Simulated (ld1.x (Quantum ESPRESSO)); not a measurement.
**A PAW potential for boron, from input to tests**

Do these settings give a usable potential? It is generated, then checked for transferability, scattering, ghosts and hardness.

Program: ld1.x (Quantum ESPRESSO) 7.5. Reference atom: PBE, scalar-relativistic, spherical and spin-unpolarised. All values are calculated.

## Step 1: Starting point

Typed settings, in words:

```json
{
  "element": "boron (B, Z = 5)",
  "type": "PAW",
  "frozen core": "[He]",
  "valence charge": "3",
  "reference configuration": "2s2 2p1",
  "partial waves": "2s (bound): rcut 1.65, rcutus 1.85 bohr; 2s channel at 2.55 Ry: rcut 1.65, rcutus 1.85 bohr; 2p (bound): rcut 3.75, rcutus 4.00 bohr; 2p channel at 2.1 Ry: rcut 3.75, rcutus 4.00 bohr; 3d channel at 0.1 Ry: rcut 3.20, rcutus 4.00 bohr; 3d channel at 1.35 Ry: rcut 3.20, rcutus 4.00 bohr",
  "local potential": "all-electron potential smoothed inside 3.65 bohr (lloc = -1)",
  "core correction": "Bessel-smoothed model core, default radius (core density twice the valence density)",
  "augmentation charge": "BG, radius 1.85 bohr"
}
```

The outer shells as boxes (Hund's rule for the drawing; the calculation is spin-unpolarised):

```
[He] core
2s [↑↓]
2p [↑ ][  ][  ]
```

## Step 2: The generation run

B.in reads:

```
 &input
   title='B', zed=5., rel=1, dft='PBE', iswitch=3,
   config='[He] 2s2 2p1 3d-2',
   nld=3, rlderiv=4.35, eminld=-3.0, emaxld=5.0, deld=0.02
 /
 &inputp
   pseudotype=3, lpaw=.true., tm=.true., lloc=-1, rcloc=3.65,
   nlcc=.true., new_core_ps=.true.,
   which_augfun='BG', rmatch_augfun=1.85,
   file_pseudopw='B.UPF', file_wfcaegen='ae.wfc', file_wfcncgen='nc.wfc', file_beta='beta', file_chi='chi', file_wfcusgen='us.wfc'
 /
6
2S  1  0   2.00   0.00  1.65  1.85  0.0
2S  1  0   0.00   2.55  1.65  1.85  0.0
2P  2  1   1.00   0.00  3.75  4.00  0.0
2P  2  1   0.00   2.10  3.75  4.00  0.0
3D  3  2  -2.00   0.10  3.20  4.00  0.0
3D  3  2  -2.00   1.35  3.20  4.00  0.0
 &test
   configts(1)='2s2 2p1'
 /
```

Run with:

```console
ld1.x < B.in > B.out
```

The output, B.out (without the banner and most projector matrices):

```text
     Program LD1 v.7.5
     --------------------------- All-electron run ----------------------------

     B
     scalar relativistic calculation

     atomic number is  5.00
     dft =PBE   lsd =0 sic =0 latt =0  beta=0.20 tr2=1.0E-14
     Exchange-correlation= PBE
                           (   1   4   3   4   0   0   0)
     mesh =1059 r(mesh) = 101.04461 a.u. xmin = -7.00 dx = 0.01250
     1 Ry =  13.60569312 eV, c = 137.03599908

     n l     nl                  e(Ry)          e(Ha)          e(eV)
     1 0     1S 1( 2.00)       -13.2731        -6.6366      -180.5900
     2 0     2S 1( 2.00)        -0.6941        -0.3470        -9.4431
     2 1     2P 1( 1.00)        -0.2651        -0.1326        -3.6070

     final scf error:  7.5E-15 reached in  32 iterations

     Etot =     -49.206684 Ry,     -24.603342 Ha,    -669.491037 eV

     Ekin =      49.037301 Ry,      24.518651 Ha,     667.186471 eV
     Encl =    -113.771076 Ry,     -56.885538 Ha,   -1547.934352 eV
     Eh   =      23.125741 Ry,      11.562870 Ha,     314.641731 eV
     Exc  =      -7.598649 Ry,      -3.799325 Ha,    -103.384887 eV

     normalization and overlap integrals

     s(1S/1S) =  1.000000  <r> =   0.3294  <r2> =    0.1474  r(max) =   0.2103
     s(2S/2S) =  1.000000  <r> =   1.9516  <r2> =    4.5978  r(max) =   1.5152
     s(2P/2P) =  1.000000  <r> =   2.3015  <r2> =    6.8902  r(max) =   1.5731

     ------------------------ End of All-electron run ------------------------

     --------------------- Generating PAW atomic setup --------------------

      Generating local potential from pseudized AE potential:
      Matching radius rcloc =   3.6500

      Local pseudo, rcloc= 3.635 Estimated cut-off energy=     1.83 Ry

      Computing core charge for nlcc:

       r > 0.69 : true rho core
      Core charge pseudized with two Bessel functions
      Integrated core pseudo-charge :   1.00
      Wfc-us  2S rcutus= 1.851  Estimated cut-off energy=    13.55 Ry
      Wfc-us  2S rcutus= 1.851  Estimated cut-off energy=    27.13 Ry
      Wfc-us  2P rcutus= 4.017  Estimated cut-off energy=     5.07 Ry
      Wfc-us  2P rcutus= 4.017  Estimated cut-off energy=     8.50 Ry
      Wfc-us  3D rcutus= 4.017  Estimated cut-off energy=     6.40 Ry
      Wfc-us  3D rcutus= 4.017  Estimated cut-off energy=    11.02 Ry

     Required augmentation: BG   radius:    1.850000
     Message from routine us2paw:
     WARNING: using Bloechl style augmentation functions is not a good idea, as analytical overlap are not implemented in pwscf: use BESSEL or GAUSS instead.
     Message from routine us2paw:
     WARNING: using Bloechl style augmentation functions is not a good idea, as analytical overlap are not implemented in pwscf: use BESSEL or GAUSS instead.
     Message from routine us2paw:
     WARNING: using Bloechl style augmentation functions is not a good idea, as analytical overlap are not implemented in pwscf: use BESSEL or GAUSS instead.
     Message from routine us2paw:
     WARNING: using Bloechl style augmentation functions is not a good idea, as analytical overlap are not implemented in pwscf: use BESSEL or GAUSS instead.
     [... 1 repeated line left out ...]
     WARNING: using Bloechl style augmentation functions is not a good idea, as analytical overlap are not implemented in pwscf: use BESSEL or GAUSS instead.
     [... 1 repeated line left out ...]
     WARNING: using Bloechl style augmentation functions is not a good idea, as analytical overlap are not implemented in pwscf: use BESSEL or GAUSS instead.
     [... 1 repeated line left out ...]
     WARNING: using Bloechl style augmentation functions is not a good idea, as analytical overlap are not implemented in pwscf: use BESSEL or GAUSS instead.
     [... 1 repeated line left out ...]
     WARNING: using Bloechl style augmentation functions is not a good idea, as analytical overlap are not implemented in pwscf: use BESSEL or GAUSS instead.
     [... 1 repeated line left out ...]
     WARNING: using Bloechl style augmentation functions is not a good idea, as analytical overlap are not implemented in pwscf: use BESSEL or GAUSS instead.
     [... 1 repeated line left out ...]
     WARNING: using Bloechl style augmentation functions is not a good idea, as analytical overlap are not implemented in pwscf: use BESSEL or GAUSS instead.
     [... 1 repeated line left out ...]
     WARNING: using Bloechl style augmentation functions is not a good idea, as analytical overlap are not implemented in pwscf: use BESSEL or GAUSS instead.
     [... 1 repeated line left out ...]
     WARNING: using Bloechl style augmentation functions is not a good idea, as analytical overlap are not implemented in pwscf: use BESSEL or GAUSS instead.
     [... 1 repeated line left out ...]
     WARNING: using Bloechl style augmentation functions is not a good idea, as analytical overlap are not implemented in pwscf: use BESSEL or GAUSS instead.
     [... 1 repeated line left out ...]
     WARNING: using Bloechl style augmentation functions is not a good idea, as analytical overlap are not implemented in pwscf: use BESSEL or GAUSS instead.
     [... 1 repeated line left out ...]
     WARNING: using Bloechl style augmentation functions is not a good idea, as analytical overlap are not implemented in pwscf: use BESSEL or GAUSS instead.
     [... 1 repeated line left out ...]
     WARNING: using Bloechl style augmentation functions is not a good idea, as analytical overlap are not implemented in pwscf: use BESSEL or GAUSS instead.
     [... 1 repeated line left out ...]
     WARNING: using Bloechl style augmentation functions is not a good idea, as analytical overlap are not implemented in pwscf: use BESSEL or GAUSS instead.
     [... 1 repeated line left out ...]
     WARNING: using Bloechl style augmentation functions is not a good idea, as analytical overlap are not implemented in pwscf: use BESSEL or GAUSS instead.
     [... 1 repeated line left out ...]
     WARNING: using Bloechl style augmentation functions is not a good idea, as analytical overlap are not implemented in pwscf: use BESSEL or GAUSS instead.
     [... 1 repeated line left out ...]
     WARNING: using Bloechl style augmentation functions is not a good idea, as analytical overlap are not implemented in pwscf: use BESSEL or GAUSS instead.
     [... 1 repeated line left out ...]
     WARNING: using Bloechl style augmentation functions is not a good idea, as analytical overlap are not implemented in pwscf: use BESSEL or GAUSS instead.
     [... 1 repeated line left out ...]
     WARNING: using Bloechl style augmentation functions is not a good idea, as analytical overlap are not implemented in pwscf: use BESSEL or GAUSS instead.
     [... 1 repeated line left out ...]
     WARNING: using Bloechl style augmentation functions is not a good idea, as analytical overlap are not implemented in pwscf: use BESSEL or GAUSS instead.
     [... 1 repeated line left out ...]
     WARNING: using Bloechl style augmentation functions is not a good idea, as analytical overlap are not implemented in pwscf: use BESSEL or GAUSS instead.
     [... 1 repeated line left out ...]
     WARNING: using Bloechl style augmentation functions is not a good idea, as analytical overlap are not implemented in pwscf: use BESSEL or GAUSS instead.
     [... 1 repeated line left out ...]
     WARNING: using Bloechl style augmentation functions is not a good idea, as analytical overlap are not implemented in pwscf: use BESSEL or GAUSS instead.
     Gaussians generated with zeta:     9.040586

     Estimated PAW energy =  -10.967327 Ryd

     The PAW screened D coefficients
    -0.27926    -0.14614     0.00000     0.00000     0.00000     0.00000
    -0.14614    -0.19286     0.00000     0.00000     0.00000     0.00000
     0.00000     0.00000    -0.31594     0.08607     0.00000     0.00000
     0.00000     0.00000     0.08607     0.30071     0.00000     0.00000
     0.00000     0.00000     0.00000     0.00000    -0.00663    -0.01353
     0.00000     0.00000     0.00000     0.00000    -0.01353    -0.01703

     The PAW descreened D coefficients (US)
    -0.22596    -0.12806     0.00000     0.00000     0.00000     0.00000
    -0.12806    -0.17289     0.00000     0.00000     0.00000     0.00000
     0.00000     0.00000     0.29810     0.31768     0.00000     0.00000
     0.00000     0.00000     0.31768     0.33417     0.00000     0.00000
     0.00000     0.00000     0.00000     0.00000    -0.00471    -0.00228
     0.00000     0.00000     0.00000     0.00000    -0.00228     0.02140

     ------------------- End of pseudopotential generation -------------------

     [... the all-electron block is printed once more ...]


     Computing logarithmic derivative in   4.35721
     Computing logarithmic derivative in   4.35721
     Computing the partial wave expansion
     R is outside the sphere for l=    0 j= 0.00
     R is outside the sphere for l=    0 j= 0.00
     R is outside the sphere for l=    1 j= 0.00
     R is outside the sphere for l=    1 j= 0.00
     R is outside the sphere for l=    2 j= 0.00
     R is outside the sphere for l=    2 j= 0.00

     ---------------------- Testing the pseudopotential ----------------------

     B
     scalar relativistic calculation

     atomic number is  5.00   valence charge is  3.00
     dft = SLA  PW   PBX  PBC   lsd =0 sic =0 latt =0  beta=0.20 tr2=1.0E-14
     mesh =1059 r(mesh) = 101.04461 xmin = -7.00 dx = 0.01250

     n l     nl             e AE (Ry)        e PS (Ry)    De AE-PS (Ry)
     1 0     2S   1( 2.00)       -0.69405       -0.69405       -0.00000
     2 1     2P   1( 1.00)       -0.26511       -0.26511       -0.00000

     eps = 3.5E-15  iter =  2

     Etot =     -49.206684 Ry,     -24.603342 Ha,    -669.491037 eV
     Etotps =   -10.967327 Ry,      -5.483664 Ha,    -149.218089 eV

     Ekin =       5.649070 Ry,       2.824535 Ha,      76.859506 eV
     Encl =     -13.016693 Ry,      -6.508346 Ha,    -177.101129 eV
     Ehrt =       3.998945 Ry,       1.999473 Ha,      54.408423 eV
     Ecxc =      -7.598649 Ry,      -3.799325 Ha,    -103.384890 eV
     (Ecc =      -1.680626 Ry,      -0.840313 Ha,     -22.866086 eV)

     ---------------------- End of pseudopotential test ----------------------
```

Wall time 0.72 s (1 thread of Neoverse-V2, shared host). (Generation and the later configuration tests together.)

Partial waves on a coarse radial grid (AE all-electron, PS pseudo):

| r (bohr) | 2p AE | 2p PS |
| --- | --- | --- |
| 0.200 | 0.0869 | 0.0081 |
| 0.400 | 0.2328 | 0.0316 |
| 0.600 | 0.3665 | 0.0689 |
| 0.800 | 0.4705 | 0.1171 |
| 1.000 | 0.5465 | 0.1727 |
| 1.200 | 0.5956 | 0.2317 |
| 1.400 | 0.6209 | 0.2900 |
| 1.600 | 0.6272 | 0.3438 |
| 1.800 | 0.6191 | 0.3897 |
| 2.000 | 0.6008 | 0.4254 |
| 2.200 | 0.5755 | 0.4493 |
| 2.400 | 0.5458 | 0.4611 |
| 2.600 | 0.5135 | 0.4612 |
| 2.800 | 0.4802 | 0.4511 |
| 3.000 | 0.4469 | 0.4328 |
| 3.200 | 0.4144 | 0.4088 |
| 3.400 | 0.3830 | 0.3814 |
| 3.600 | 0.3531 | 0.3529 |
| 3.800 | 0.3250 | 0.3250 |
| 4.000 | 0.2985 | 0.2985 |
| 4.200 | 0.2738 | 0.2738 |
| 4.400 | 0.2508 | 0.2508 |
| 4.600 | 0.2295 | 0.2295 |
| 4.800 | 0.2097 | 0.2097 |
| 5.000 | 0.1915 | 0.1915 |
| 5.200 | 0.1746 | 0.1746 |

## Step 3: Testing the new file in other configurations

B.test.in reads:

```
 &input
   title='B', zed=5., rel=1, dft='PBE', iswitch=2,
   config='[He] 2s2 2p1 3d-2'
 /
 &test
   file_pseudo='B.UPF', nconf=8,
   configts(1)='2s2 2p1',
   configts(2)='2s2 2p0',
   configts(3)='2s1 2p0',
   configts(4)='2s2 2p0.5',
   configts(5)='2s1 2p1',
   configts(6)='2s0 2p3',
   configts(7)='2s2 2p1.3',
   configts(8)='2s1 2p2'
 /
```

Run with:

```console
ld1.x < B.test.in > B.test.out
```

B.test.out, the pseudopotential blocks:

```text
     ---------------------- Testing the pseudopotential ----------------------

     B
     scalar relativistic calculation

     atomic number is  5.00   valence charge is  3.00
     dft =SLA  PW   PBX  PBC   lsd =0 sic =0 latt =0  beta=0.20 tr2=1.0E-14
     mesh =1059 r(mesh) = 101.04461 xmin = -7.00 dx = 0.01250

     n l     nl             e AE (Ry)        e PS (Ry)    De AE-PS (Ry)
     1 0     2S   1( 2.00)       -0.69405       -0.69405       -0.00000
     2 1     2P   1( 1.00)       -0.26511       -0.26511       -0.00000

     eps = 3.3E-15  iter =  2

     Etot =     -49.206684 Ry,     -24.603342 Ha,    -669.491038 eV
     Etotps =   -10.967327 Ry,      -5.483664 Ha,    -149.218089 eV

     Ekin =       5.649070 Ry,       2.824535 Ha,      76.859507 eV
     Encl =     -13.016693 Ry,      -6.508346 Ha,    -177.101129 eV
     Ehrt =       3.998945 Ry,       1.999473 Ha,      54.408423 eV
     Ecxc =      -7.598649 Ry,      -3.799325 Ha,    -103.384890 eV
     (Ecc =      -1.680626 Ry,      -0.840313 Ha,     -22.866086 eV)

     ---------------------- End of pseudopotential test ----------------------
```

7 tests gave no usable energy difference (2s2 2p0; 2s1 2p0; 2s2 2p0.5; 2s1 2p1; others); the test run stopped with "negative rho".

## Step 4: Does it scatter like the atom?

Taken from the files of the generation run. The phase is arctan(r·u′/u) with u = r·R, unwrapped, with energies in Ry. A pole is an energy at which the radial function vanishes at the test radius. The pseudo phase is shifted by a multiple of π to meet the all-electron one at the reference energy. Levels narrower than the energy grid can be missing from the poles. Left out: s, where the overlap operator is not positive , so their phases aren't trusted. The last column is the largest difference on the grid between −1 and +1 Ry.

```tsv
channel	radius (bohr)	reference (Ry)	poles AE	poles PS	window around the reference with phases within 0.05 rad (Ry)	largest difference near zero (rad)
p	4.36	-0.27	-0.18, 1.45, 4.17	-0.17, 1.55	-0.3 to -0.1	1.255
d	4.36	0.10	1.07, 3.28	1.08, 4.11	below 1.8	0.005
```

Phases (rad) along the scan:

| E (Ry) | p AE | p PS | d AE | d PS |
| --- | --- | --- | --- | --- |
| -3.00 | 1.436 | 1.438 | 1.442 | 1.442 |
| -2.52 | 1.424 | 1.426 | 1.431 | 1.431 |
| -2.04 | 1.406 | 1.410 | 1.416 | 1.417 |
| -1.56 | 1.381 | 1.387 | 1.397 | 1.397 |
| -1.08 | 1.337 | 1.348 | 1.366 | 1.367 |
| -0.60 | 1.215 | 1.241 | 1.313 | 1.314 |
| -0.12 | -1.694 | -1.660 | 1.183 | 1.183 |
| 0.36 | -2.301 | -1.981 | 0.272 | 0.275 |
| 0.84 | -4.371 | -3.674 | -1.431 | -1.429 |
| 1.32 | -4.675 | -4.611 | -1.673 | -1.673 |
| 1.80 | -4.801 | -4.792 | -2.051 | -2.023 |
| 2.28 | -5.003 | -4.995 | -4.313 | -4.150 |
| 2.76 | -6.950 | -6.147 | -4.615 | -4.546 |
| 3.24 | -7.686 | -7.517 | -4.707 | -4.640 |
| 3.72 | -7.799 | -7.704 | -4.776 | -4.687 |
| 4.20 | -7.858 | -7.776 | -4.880 | -4.718 |
| 4.68 | -7.909 | -7.818 | -5.423 | -4.742 |

## Step 5: Plane-wave convergence, by spherical Bessel functions

A separate test, outside the generator: the pseudo-atom's Hamiltonian at the reference potential is diagonalised in spherical Bessel functions j_l(qr) that vanish at 20 bohr, with q² up to the cutoff.

No cutoffs are read. The overlap operator is not positive in s (lowest eigenvalue -0.137), so the test is not defined there. The ghost test is not conclusive.

## Step 6: Outcome

| quantity | value |
| --- | --- |
| cutoffs | not determined |
| bound ghosts | not determined |
| configuration tests | no usable energy difference |
| largest phase difference near zero energy, channels read | 1.255 rad |
| lowest eigenvalue of the overlap (Bessel basis) | -0.137 (s) |

What this shows: The overlap operator is not positive definite in s, so a plane-wave run would break down once the basis is large enough. The test run broke off, so later configurations gave nothing; no test gave an energy difference. No cutoffs are read. Ghosts could not be judged. Of the channels read, p scatters worst near zero energy, by up to 1.25 rad. All of this concerns the isolated atom, not yet a solid.
